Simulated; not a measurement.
**Molecular dynamics of Li₇Ca₄Si₄**

Input file:

```yaml
crystal:
  lattice:
    - [6.671036, 0.0, 0.0]
    - [0.0, 6.671036, 0.0]
    - [0.0, 0.0, 6.671036]
  atoms:
    - { symbol: Li, position: [0.25, 0.25, 0.25] }
    - { symbol: Li, position: [0.75, 0.75, 0.75] }
    - { symbol: Ca, position: [0.5, 0.5, 0.5] }
    - { symbol: Si, position: [0.0, 0.0, 0.0] }
    - { symbol: Li, position: [0.25, 0.25, 0.75] }
    - { symbol: Ca, position: [0.0, 0.0, 0.5] }
    - { symbol: Si, position: [0.5, 0.5, 0.0] }
    - { symbol: Li, position: [0.75, 0.25, 0.75] }
    - { symbol: Li, position: [0.25, 0.75, 0.25] }
    - { symbol: Ca, position: [0.0, 0.5, 0.0] }
    - { symbol: Si, position: [0.5, 0.0, 0.5] }
    - { symbol: Li, position: [0.25, 0.75, 0.75] }
    - { symbol: Li, position: [0.75, 0.25, 0.25] }
    - { symbol: Ca, position: [0.5, 0.0, 0.0] }
    - { symbol: Si, position: [0.0, 0.5, 0.5] }
basis:
  ecutwfc: 420.0
kpoints:
  mp_grid: { grid: [1, 1, 1] }
hamiltonian:
  xc: pbe
  dispersion: d3bj
scf:
  occupations: { method: fermi_dirac, width: 0.05 }
  lower_state_search: "off"
md:
  timestep: 1
  n_steps: 400
  ensemble: nvt_nose_hoover
  temperature: 1500.0
  initial_velocities: maxwell_boltzmann
  seed: 726172
  nose_hoover: { tau: 50.0, chain_length: 3 }
```

Launched with:

```bash
$ dft run input.yaml --threads 1 --pin off --max-ram 3072MiB --backend cpu --events-out ev --progress --plain --runs-dir out
```

It starts from an unrelaxed structure (largest force component 0.46 eV/Å).

Output, in part (step lines):

```
md step     0: t =     0.00 fs  T =  1500.0 K  F+E_penalty+E_count = -11241.13808229 eV  E_kin = 2.714460 eV  conserved = -11238.42362231 eV  (10 SCF iters)
md step     1: t =     1.00 fs  T =  1491.1 K  F+E_penalty+E_count = -11241.12197477 eV  E_kin = 2.698341 eV  conserved = -11238.42363557 eV  (9 SCF iters)
md step     2: t =     2.00 fs  T =  1479.1 K  F+E_penalty+E_count = -11241.10034891 eV  E_kin = 2.676703 eV  conserved = -11238.42366223 eV  (9 SCF iters)
md step     3: t =     3.00 fs  T =  1464.0 K  F+E_penalty+E_count = -11241.07296653 eV  E_kin = 2.649331 eV  conserved = -11238.42369691 eV  (9 SCF iters)
md step     4: t =     4.00 fs  T =  1445.6 K  F+E_penalty+E_count = -11241.03954009 eV  E_kin = 2.615964 eV  conserved = -11238.42373351 eV  (9 SCF iters)
md step     5: t =     5.00 fs  T =  1423.7 K  F+E_penalty+E_count = -11240.99980464 eV  E_kin = 2.576366 eV  conserved = -11238.42376588 eV  (5 SCF iters)
md step     6: t =     6.00 fs  T =  1398.3 K  F+E_penalty+E_count = -11240.95358508 eV  E_kin = 2.530395 eV  conserved = -11238.42379018 eV  (4 SCF iters)
md step     7: t =     7.00 fs  T =  1369.4 K  F+E_penalty+E_count = -11240.90084943 eV  E_kin = 2.478050 eV  conserved = -11238.42380304 eV  (4 SCF iters)
[... lines left out ...]
md step   399: t =   399.00 fs  T =  1716.7 K  F+E_penalty+E_count = -11247.84494062 eV  E_kin = 3.106668 eV  conserved = -11238.42566897 eV  (3 SCF iters)
md step   400: t =   400.00 fs  T =  1726.8 K  F+E_penalty+E_count = -11247.86862630 eV  E_kin = 3.124932 eV  conserved = -11238.42574068 eV  (7 SCF iters)
```

The steps, from the saved trajectory:

```tsv
time (fs)	T (K)	potential energy less start (eV)	conserved less start (meV/atom)
0.0	1500	0.000	0.00
13.0	1137	0.666	0.01
26.0	1001	0.975	0.09
39.0	2360	-1.263	-0.06
52.0	2776	-1.948	-0.08
65.0	2151	-1.242	0.02
78.0	1882	-1.486	-0.02
91.0	1823	-2.059	-0.03
104.0	1814	-2.568	-0.10
117.0	1484	-2.230	-0.01
130.0	1772	-2.933	-0.10
143.0	1695	-2.987	-0.04
156.0	1867	-3.549	-0.08
169.0	1799	-3.758	-0.08
182.0	1644	-3.852	-0.08
195.0	1864	-4.629	-0.15
208.0	1840	-5.039	-0.13
221.0	1802	-5.404	-0.12
234.0	1818	-5.867	-0.18
247.0	1474	-5.595	-0.12
260.0	1671	-6.210	-0.17
273.0	1760	-6.648	-0.17
286.0	1569	-6.587	-0.19
299.0	1130	-6.000	-0.16
312.0	1114	-6.058	-0.19
325.0	1104	-6.058	-0.19
338.0	1131	-6.052	-0.13
351.0	1798	-7.105	-0.23
364.0	1678	-6.744	-0.16
377.0	1762	-6.804	-0.18
390.0	1817	-6.862	-0.18
```

The run went to its last step. The conserved energy stayed within 0.24 meV per atom of its start (net change -0.14 meV per atom), so the integration is sound. A run of 0.4 ps of so small a system gives no equilibrium averages. Limits of this set-up: coarse k mesh, odd electron count without spin.

Mean squared displacements from the first frame to the last, about the centre of mass: Li 5.88 Å², Ca 4.96 Å², Si 5.07 Å².

Last frame:

```xyz
15
Lattice="6.6710 0.0000 0.0000 0.0000 6.6710 0.0000 0.0000 0.0000 6.6710" Properties=species:S:1:pos:R:3
Li 2.481 -1.242 1.247
Li 2.519 2.653 4.986
Ca 2.783 2.843 0.811
Si 1.067 0.808 -0.854
Li 1.294 1.775 2.953
Ca -1.765 -1.654 4.103
Si 1.194 4.789 -0.720
Li 6.388 2.340 4.771
Li 0.263 6.794 3.277
Ca -0.492 2.933 0.986
Si 4.416 1.067 5.432
Li 2.630 6.148 4.465
Li 4.054 1.664 3.136
Ca 5.473 -0.411 0.609
Si 1.460 4.613 3.087
```

Time of the run: 5.1 min on 1 thread of Arm Neoverse V2, with other jobs on the host, peak memory 0.4 GiB.
